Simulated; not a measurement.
**Si2H8O (built from SMILES O[SiH2][SiH3].[H][H]): search for a transition state**

Aim: find the saddle point of a four-centre ligand exchange that is to form Si1–H7, Si2–H6 and break Si1–Si2, H6–H7, prove it by its vibrations, and relax downhill on both sides to see what it joins.

The runs use an electronic-structure code, Gaussian basis; PBE0-D4, def2-SVP first, then def2-TZVP.

152 further runs of the same task are left out: 152 set aside as unsound or not needed.

## (1) Starting geometry

The guess: 11 atoms, charge 0, spin multiplicity 1.

Atoms are counted from 1 here; the program's logs count them from 0.

Bond lengths: Si1–H3 1.432 Å, Si1–H4 1.439 Å, Si1–O5 1.629 Å, Si2–H8 1.465 Å, Si2–H9 1.462 Å, Si2–H10 1.468 Å, O5–H11 0.954 Å. Angles: H3–Si1–H4 144.7°, H3–Si1–O5 95.0°, H4–Si1–O5 106.6°, H8–Si2–H9 108.0°, H8–Si2–H10 102.5°, H9–Si2–H10 103.3°, Si1–O5–H11 129.8°.

As a file:

| atom | x (Å) | y (Å) | z (Å) |
| --- | --- | --- | --- |
| Si1 | -0.25900 | -1.04740 | 0.07120 |
| Si2 | 0.42890 | 1.40320 | -0.17010 |
| H3 | 0.12650 | -1.55170 | -1.21230 |
| H4 | -0.05020 | -1.16600 | 1.49050 |
| O5 | -1.85830 | -1.22850 | -0.18000 |
| H6 | 1.44720 | 0.00590 | 0.06280 |
| H7 | 1.81110 | -1.23980 | 0.23860 |
| H8 | 0.92590 | 2.22530 | 0.93600 |
| H9 | 0.99660 | 1.92540 | -1.41260 |
| H10 | -0.98160 | 1.80120 | -0.25130 |
| H11 | -2.58700 | -1.12760 | 0.42720 |

Distances that are to change: Si1–H7 2.09 Å, Si2–H6 1.74 Å, Si1–Si2 2.56 Å, H6–H7 1.31 Å.

## (2) Relaxing the guess with the reacting distances held

File hold/in.yaml:

```yaml
crystal:
  periodic: [false, false, false]
  atoms:
    - {symbol: Si, position_ang: [-0.259000, -1.047400, 0.071200]}
    - {symbol: Si, position_ang: [0.428900, 1.403200, -0.170100]}
    - {symbol: H, position_ang: [0.126500, -1.551700, -1.212300]}
    - {symbol: H, position_ang: [-0.050200, -1.166000, 1.490500]}
    - {symbol: O, position_ang: [-1.858300, -1.228500, -0.180000]}
    - {symbol: H, position_ang: [1.447200, 0.005900, 0.062800]}
    - {symbol: H, position_ang: [1.811100, -1.239800, 0.238600]}
    - {symbol: H, position_ang: [0.925900, 2.225300, 0.936000]}
    - {symbol: H, position_ang: [0.996600, 1.925400, -1.412600]}
    - {symbol: H, position_ang: [-0.981600, 1.801200, -0.251300]}
    - {symbol: H, position_ang: [-2.587000, -1.127600, 0.427200]}
basis:
  gaussian: {orbitals: def2-SVP}
hamiltonian: {xc: pbe0, dispersion: d4}
relax: {f_tol: 0.04, max_steps: 150, escape_saddle: false, constraints: [{distance: [0, 6]}, {distance: [1, 5]}, {distance: [0, 1]}, {distance: [5, 6]}]}
```

Command:

```
$ dft run in.yaml --threads 4 --pin off --events-out ev --progress --plain --max-ram 9574MiB
```

The runs that follow: Force constants to start from; Saddle search in the small basis; Saddle search in triple zeta; Checking the order of the point; Relaxing after a step of 0.30 Å one way along the mode; Relaxing after a step of 0.30 Å the other way along the mode.

**Question.** What will these runs give? Wanted: imaginary mode; barrier from the start side; barrier from the end side; energy of the step; pairs that change; zero-point energy at the saddle.

As calculated:

```
                       quantity                                                       value
                 imaginary mode                                                  1089i cm⁻¹
    barrier from the start side                                                    2.036 eV
      barrier from the end side                                                    2.254 eV
             energy of the step                                                   -0.218 eV
              pairs that change  Si1–H7 formed, Si2–H6 formed, Si1–Si2 broken, H6–H7 broken
zero-point energy at the saddle                                                    1.920 eV
```

**Reading.** One imaginary mode, 1089i cm⁻¹, makes this a first-order saddle. The two relaxations end on the structures that were planned. At PBE0-D4/def2-TZVP the electronic barrier is 2.036 eV, about 79 kT at 298 K, and the step runs 0.218 eV downhill. The barrier is thin enough for tunnelling; the leading (Wigner) term alone is a factor of 2.2 at 298 K. A step off the saddle overshot and began above it in energy, so the link to its end is likely but not proven. Lower complexes than these ends may exist.

Time and hardware: 160 of the runs behind this (inputs of 2 to 11 atoms) needed 0.1 to 83 s of wall time each (median 1.6 s), on 4 threads of Arm Neoverse V1. Among them: PBE0-D4/def2-SVP (5 runs, 11 atoms), 0.6 to 47 s each; PBE0-D4/def2-TZVP relaxation (4 runs, 2 to 9 atoms), 0.15 to 10 s each; PBE0-D4/def2-TZVP vibrational analysis (7 runs, 2 to 11 atoms), 0.2 to 77 s each; PBE0-D4/def2-TZVP (2 runs, 11 atoms), 58 to 83 s each. This isn't a like-for-like benchmark. The hosts were shared with other jobs. The program was a development build.
